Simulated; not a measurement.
# TaC (rocksalt type): how the settings move a single-point run

Question: which choices in the input matter for TaC (rocksalt type)?

Computed with an electronic-structure code (reference: DFT, PBEsol, all-electron PAW with datasets made for the crystal, scalar-relativistic, unless a step's input says otherwise).

## 1. The structure to begin with

It takes space group Fm-3m (No. 225, cubic). Conventional cell: a = 4.052 Å, b = 4.052 Å, c = 4.052 Å, α = 90.00°, β = 90.00°, γ = 90.00°. Ta (site symmetry m-3m) is surrounded by 6 C at 2.03 Å. C (site symmetry m-3m) is surrounded by 6 Ta at 2.03 Å.

Coordinates:

```
Ta C
1.0
     0.00000    2.02588    2.02588
     2.02588    0.00000    2.02588
     2.02588    2.02588    0.00000
Ta C
1 1
Direct
  0.00000 0.00000 0.00000
  0.50000 0.50000 0.50000
```

## 2. Reference

input.yaml reads:

```yaml
crystal:
  lattice:
    - [0.0, 2.0258842346, 2.0258842346]
    - [2.0258842346, 0.0, 2.0258842346]
    - [2.0258842346, 2.0258842346, 0.0]
  atoms:
    - { symbol: Ta, position: [0.0, 0.0, 0.0] }
    - { symbol: C, position: [0.5, 0.5, 0.5] }
kpoints:
  mp_grid: { grid: [17, 17, 17] }
scf:
  occupations: { method: fermi_dirac, width: 0.05 }
hamiltonian:
  xc: pbesol
  pseudopotentials: { kind: all_electron, datasets: crystal }
output:
  forces: true
  stress: true
  eigenvalues: true
```

On the command line:

```bash
> dft run input.yaml --threads 1 --pin off --max-ram 2048MiB --backend cpu --events-out ev --progress --plain --runs-dir out
```

Excerpt of the output:

```text
[...]
Basis set: ecut = 520 eV, 459 PW (Γ), exchange–correlation on 48×48×48 points (8 copies of the dense FFT grid, shifted against one another)
[...]
k-points: 165 of 4913
[...]
SCF iter   1: F=—  HF=-425478.286991 eV  |F-HF|=—  |Δ(HF+E_count)|=         —  Δρ=2.37e-1  dr2=1.08e1  ethr=3.51e-2  ⟨swp⟩=2.0  Hψ=18635  notcnv=0
preconditioner: auto → none  [metal: Δε(μ)=0.096 eV  Ē_g=26.463 eV  σ=0.050 eV  W_gap=0.44  n_scr=8 (ndim 8)  ℏωp=49.0 eV  f_vac=0.000  D(μ)=0.34/eV (n_scr^D=0)  sad-step TF]
SCF iter   2: F=—  HF=-425475.790695 eV  |F-HF|=—  |Δ(HF+E_count)|=    2.50e0  Δρ=9.93e-2  dr2=1.91e0  ethr=3.47e-2  ⟨swp⟩=2.7  Hψ=7429  notcnv=0  defer=4
[...]
SCF iter   7: F=—  HF=-425475.227673 eV  |F-HF|=—  |Δ(HF+E_count)|=   4.87e-5  Δρ=2.39e-4  dr2=9.49e-6  ethr=6.58e-7  ⟨swp⟩=2.3  Hψ=8564  notcnv=0
SCF iter   8: F=-425475.227664 eV  HF=-425475.227664 eV  |F-HF|=1.65e-8  |Δ(HF+E_count)|=   8.85e-6  Δρ=1.53e-5  dr2=1.70e-8  ethr=3.06e-8  ⟨swp⟩=3.0  Hψ=6884  notcnv=0
[...]
SCF converged after 8 iterations
Free energy (F): -425475.227667 eV
[...]
E sigma→0 (E₀):  -425475.225115 eV
[...]
Fermi energy:    33.595776 eV
[...]
  P = ⅓ Tr σ = 163.2556 GPa (1632.556 kbar)
[...]
```

Run time: 25 s. Hardware: 1 thread of Intel Xeon Platinum 8375C at 2.90GHz (Ice Lake), shared host; peak memory 0.75 GiB.

## 3. Changing settings: mixing.algorithm msr1, mixing.beta 0.05, n_extra_bands 32

Edit input.yaml of step 2 so:

```diff
@@ -12,2 +12,4 @@
   occupations: { method: fermi_dirac, width: 0.05 }
+  mixing: { algorithm: msr1, beta: 0.05 }
+  n_extra_bands: 32
 hamiltonian:
```

On the command line:

```bash
> dft run input.yaml --threads 1 --pin off --max-ram 2048MiB --backend cpu --events-out ev --progress --plain --runs-dir out
```

Log:

```text
hamiltonian.pseudopotentials.datasets: crystal makes datasets for this crystal and solves the spheres of its atoms anew in each pass: cutoff 520.0 eV, the density's 2080.0 eV; for an error of 0.50 meV an atom under PBE, 1.0 meV for the cell; an energy difference from a run of another recipe may be off by several times the error for the cell, under r2SCAN by more, where some 0.1 meV an atom stays at smaller errors; C in spheres of 0.799 Å, 4 of its electrons in bands; Ta in spheres of 1.222 Å, 27 of its electrons in bands
scf.n_extra_bands = 32 over 16 filled bands (N_el = 31.0): the run solves 48 bands
Engine: dft
Pseudopotentials: kind: all_electron
Pseudopotential: Ta, paw, valence charge 27, recommended cutoff 520 eV (normal), Koelling and Harmon's equation, gaussian nucleus
Pseudopotential: C, paw, valence charge 4, recommended cutoff 520 eV (normal), Koelling and Harmon's equation, gaussian nucleus
Functional definition: PBEsol
  exchange = pbesol_x
  correlation = pbesol_c
Crystal: 2 atoms, lattice volume = 16.629 Å³
Basis set: ecut = 520 eV, 459 PW (Γ), exchange–correlation on 48×48×48 points (8 copies of the dense FFT grid, shifted against one another)
Bands: 48, of which v1, the nominal top of the filled ones, is band 16 counted from 1 (15 counted from 0)
Symmetry: 48 space group operations
Space group: Fm-3m (ITA 225), of the structure as read, at distance tolerance 2.6e-5 Å
k-points: 165 of 4913
Non-local potential: Ta, projectors of the file, l = 0: 2, l = 1: 2, l = 2: 1, l = 3: 2
Non-local potential: C, projectors of the file, l = 0: 1, l = 1: 1
PAW form: soft (Blöchl's): semilocal exchange-correlation on the pseudo side does not see the compensation charge
PAW one-centre angular grid: Ta, 590 points (default); XC on its mesh's 1785 points in the sphere
PAW one-centre angular grid: C, 110 points (default); XC on its mesh's 1895 points in the sphere
Initial density: superposition of atomic densities (neutral atoms: chi_scale 0, normalization atom)
Initial wavefunctions: pseudopotential atomic-orbital guess
Functional: x = pbesol(κ = 0.804, μ = 0.12345679012345678), c = pbesol(β = 0.046)
iter 1 solved again at ethr=3.51e-2 eV; its pass at ethr=1.00e-1 eV (dr2=1.09e1 eV) is discarded
SCF iter   1: F=—  HF=-425478.287041 eV  |F-HF|=—  |Δ(HF+E_count)|=         —  Δρ=2.37e-1  dr2=1.08e1  ethr=3.51e-2  ⟨swp⟩=2.0  Hψ=44288  notcnv=0
preconditioner: auto → none  [metal: Δε(μ)=0.096 eV  Ē_g=58.626 eV  σ=0.050 eV  W_gap=0.44  n_scr=8 (ndim 8)  ℏωp=49.0 eV  f_vac=0.000  D(μ)=0.34/eV (n_scr^D=0)  sad-step TF]
SCF iter   2: F=—  HF=-425477.956346 eV  |F-HF|=—  |Δ(HF+E_count)|=   3.31e-1  Δρ=2.23e-1  dr2=9.57e0  ethr=3.47e-2  ⟨swp⟩=2.0  Hψ=12861  notcnv=0
iter 3 solved again at ethr=2.64e-4 eV; its pass at ethr=3.09e-2 eV (dr2=8.18e-2 eV) is discarded
SCF iter   3: F=—  HF=-425475.193800 eV  |F-HF|=—  |Δ(HF+E_count)|=    2.76e0  Δρ=3.09e-2  dr2=8.19e-2  ethr=2.64e-4  ⟨swp⟩=2.9  Hψ=32657  notcnv=0  defer=28
SCF iter   4: F=—  HF=-425475.215837 eV  |F-HF|=—  |Δ(HF+E_count)|=   2.20e-2  Δρ=1.48e-2  dr2=1.73e-2  ethr=2.64e-4  ⟨swp⟩=2.2  Hψ=14565  notcnv=0  defer=12
SCF iter   5: F=—  HF=-425475.229019 eV  |F-HF|=—  |Δ(HF+E_count)|=   1.32e-2  Δρ=5.81e-3  dr2=5.00e-3  ethr=5.60e-5  ⟨swp⟩=2.2  Hψ=15075  notcnv=0  defer=7
SCF iter   6: F=—  HF=-425475.227314 eV  |F-HF|=—  |Δ(HF+E_count)|=   1.70e-3  Δρ=2.10e-3  dr2=8.75e-4  ethr=1.61e-5  ⟨swp⟩=2.0  Hψ=12985  notcnv=0  defer=1
SCF iter   7: F=—  HF=-425475.227715 eV  |F-HF|=—  |Δ(HF+E_count)|=   4.01e-4  Δρ=5.44e-4  dr2=4.77e-5  ethr=2.82e-6  ⟨swp⟩=2.0  Hψ=12835  notcnv=0  defer=1
SCF iter   8: F=—  HF=-425475.227678 eV  |F-HF|=—  |Δ(HF+E_count)|=   3.72e-5  Δρ=1.42e-4  dr2=2.70e-6  ethr=1.54e-7  ⟨swp⟩=2.0  Hψ=12830  notcnv=0  defer=1
SCF iter   9: F=—  HF=-425475.227666 eV  |F-HF|=—  |Δ(HF+E_count)|=   1.20e-5  Δρ=2.89e-5  dr2=1.20e-7  ethr=8.70e-9  ⟨swp⟩=2.0  Hψ=10519  notcnv=0
SCF iter  10: F=-425475.227666 eV  HF=-425475.227666 eV  |F-HF|=1.63e-8  |Δ(HF+E_count)|=   2.30e-7  Δρ=4.77e-6  dr2=4.18e-9  ethr=3.87e-10  ⟨swp⟩=2.1  Hψ=10533  notcnv=0
3078 of the run's printed levels, from 57.83 eV on, may lie off, as they stand: their residual norms reach 7.5 eV (residual_norms_ev in the JSON report holds each one's)
SCF 1 converged in 10 iterations: F = -425475.227667 eV  dr2 = 4.18e-9
  Residual-converged pass: ⟨swp⟩=2.0  Hψ=10478  notcnv=0  max |occ|·‖R‖ = 4.1e-6 eV (tolerance 5.3e-6 eV)  dr2=4.18e-9  dr2_onsite=5.37e-8  max |Δocc| = 1.8e-10
SCF converged after 10 iterations
Free energy (F): -425475.227667 eV
Harris-Foulkes:  -425475.227667 eV  (|F-HF|=1.63e-8)
Internal energy: -425475.222564 eV  (E = F + TS)
E sigma→0 (E₀):  -425475.225115 eV
Entropy (-TS):   -0.005103 eV (-2.552 meV/atom)
Past the cutoff: the bands carry plane waves up to 1.75 times it, of which those up to 1.5 times it add -0.000282 eV an atom, each by itself; the spheres take 0.000142 eV an atom off the energy for waves past 1.75 times it
By the cutoff:   a pressure is off by up to 0.007 GPa (1.2 times the spheres' own share and the shells' term, over an atom's volume, and 0.004 GPa: a bound that held against runs at twice the plane waves)
Past the cutoffs: a stress includes 0.0022 GPa for waves and charges beyond them, in addition to the slope of what the spheres take
In the spheres:  the bands' charges fall short by 3.2e-6 e at most (sound up to 1e-3)
Fermi energy:    33.595781 eV
--- Per-component energies (eV) ---
  The terms above E_closure are by the made datasets' own strengths, without shells solved beside the bands.
--- Forces (eV/Å), atoms counted from 1 ---
  atom   1  Ta    -0.00000000     0.00000000     0.00000000
  atom   2  C      0.00000000    -0.00000000    -0.00000000
  max |Σ_I F_I| component: 6.25e-30 eV/Å
--- Stress (GPa, compression-positive) ---
      163.257418       0.000000      -0.000000
        0.000000     163.257418      -0.000000
       -0.000000      -0.000000     163.257418
  P = ⅓ Tr σ = 163.2574 GPa (1632.574 kbar)
--- Band table (eV; the first three rows and the last of 165) ---
  k-point 0: bands = ["-34.5739", "-0.6581", "-0.6581", "-0.6581", "13.9307", "13.9307", "13.9307", "13.9506", "14.0774", "14.0774", "14.0774", "16.9044", "31.5105", "31.5105", "31.5105", "32.9780", "32.9780", "32.9780", "34.4970", "34.4970", "43.5362", "43.8094", "63.6678", "63.6678", "63.6678", "66.6200", "66.6200", "66.6200", "73.0497", "73.0497", "77.6885", "77.6885", "77.6886", "79.8227", "81.0445", "81.0445", "81.0445", "87.9032", "87.9032", "98.5030", "98.5030", "98.5030", "104.6758"]
  k-point 1: bands = ["-34.5679", "-0.7342", "-0.6643", "-0.6643", "13.9293", "13.9337", "13.9337", "13.9529", "14.0741", "14.0741", "14.0776", "17.0596", "30.9328", "31.3505", "31.3505", "32.3838", "32.3838", "33.3540", "35.5246", "35.5246", "43.8896", "43.9776", "62.1320", "62.8815", "62.8815", "66.9130", "66.9130", "68.0582", "72.4460", "72.4460", "77.3576", "77.3881", "77.3881", "80.3536", "81.1469", "82.0375", "82.0376", "88.6430", "88.6430", "97.8764", "98.1555", "98.1555", "104.7755"]
  k-point 2: bands = ["-34.5508", "-0.9472", "-0.6821", "-0.6821", "13.9254", "13.9425", "13.9425", "13.9599", "14.0648", "14.0648", "14.0780", "17.5053", "29.8679", "30.4347", "30.4347", "32.4265", "32.4265", "33.8823", "37.2079", "37.2079", "44.4252", "44.8970", "59.6614", "60.9464", "60.9465", "67.4368", "67.4368", "69.9445", "71.5020", "71.5020", "76.0401", "76.1266", "76.1266", "81.4543", "82.3602", "84.7602", "84.7602", "90.2744", "90.2744", "96.2116", "97.3651", "97.3651", "102.3183"]
  k-point 164: bands = ["-34.3351", "-1.9384", "-1.8204", "-1.3522", "13.9815", "13.9891", "13.9903", "13.9976", "14.0146", "14.0171", "14.0498", "20.4439", "26.8525", "27.8152", "28.0858", "35.3818", "36.0816", "39.7285", "41.3305", "43.7537", "49.9878", "50.6951", "50.9608", "55.0230", "57.6885", "57.7192", "59.9552", "67.0766", "69.6287", "71.0785", "71.3041", "74.6127", "75.2761", "76.1031", "76.7261", "81.4835", "82.8425", "85.0347", "86.0798", "93.6509", "95.2725", "98.9394", "101.9444"]
```

It took 70 s on 1 thread of Intel Xeon Platinum 8375C at 2.90GHz (Ice Lake), shared host; peak memory 0.96 GiB.

With the changed mixing and band count the energy agrees within 0.5 meV/atom. Cost: 10 SCF cycles against 8, 70 s against 25 s.

## 4. Comparison

| run | ending | energy change | pressure (GPa) | gap (eV) | force (eV/Å) | cycles | time |
| --- | --- | --- | --- | --- | --- | --- | --- |
| reference | converged | 0 | 163.3 | 0.00 | 0.00 | 8 | 25 s |
| 1: mixing.algorithm msr1, mixing.beta 0.05, n_extra_bands 32 | converged | 0.0 meV/atom | 163.3 | 0.00 | 0.00 | 10 | 70 s |

Residual by cycle in the longest SCF loop of each run; runs are numbered as in the table. The quantity is the density residual dr2, in eV.

```csv
cycle,reference,run 1
1,10.8,10.8
2,1.91,9.57
3,0.161,0.0819
4,0.0307,0.0173
5,9.0e-4,0.005
6,2.0e-4,8.8e-4
7,9.5e-6,4.8e-5
8,1.7e-8,2.7e-6
9,-,1.2e-7
10,-,4.2e-9
```

**Reading.** With the changed mixing and band count the energy agrees within 0.5 meV/atom. Cost: 10 SCF cycles against 8, 70 s against 25 s. The structure is not at rest: the sound run finds 163 GPa, so these are no properties of the relaxed crystal. 
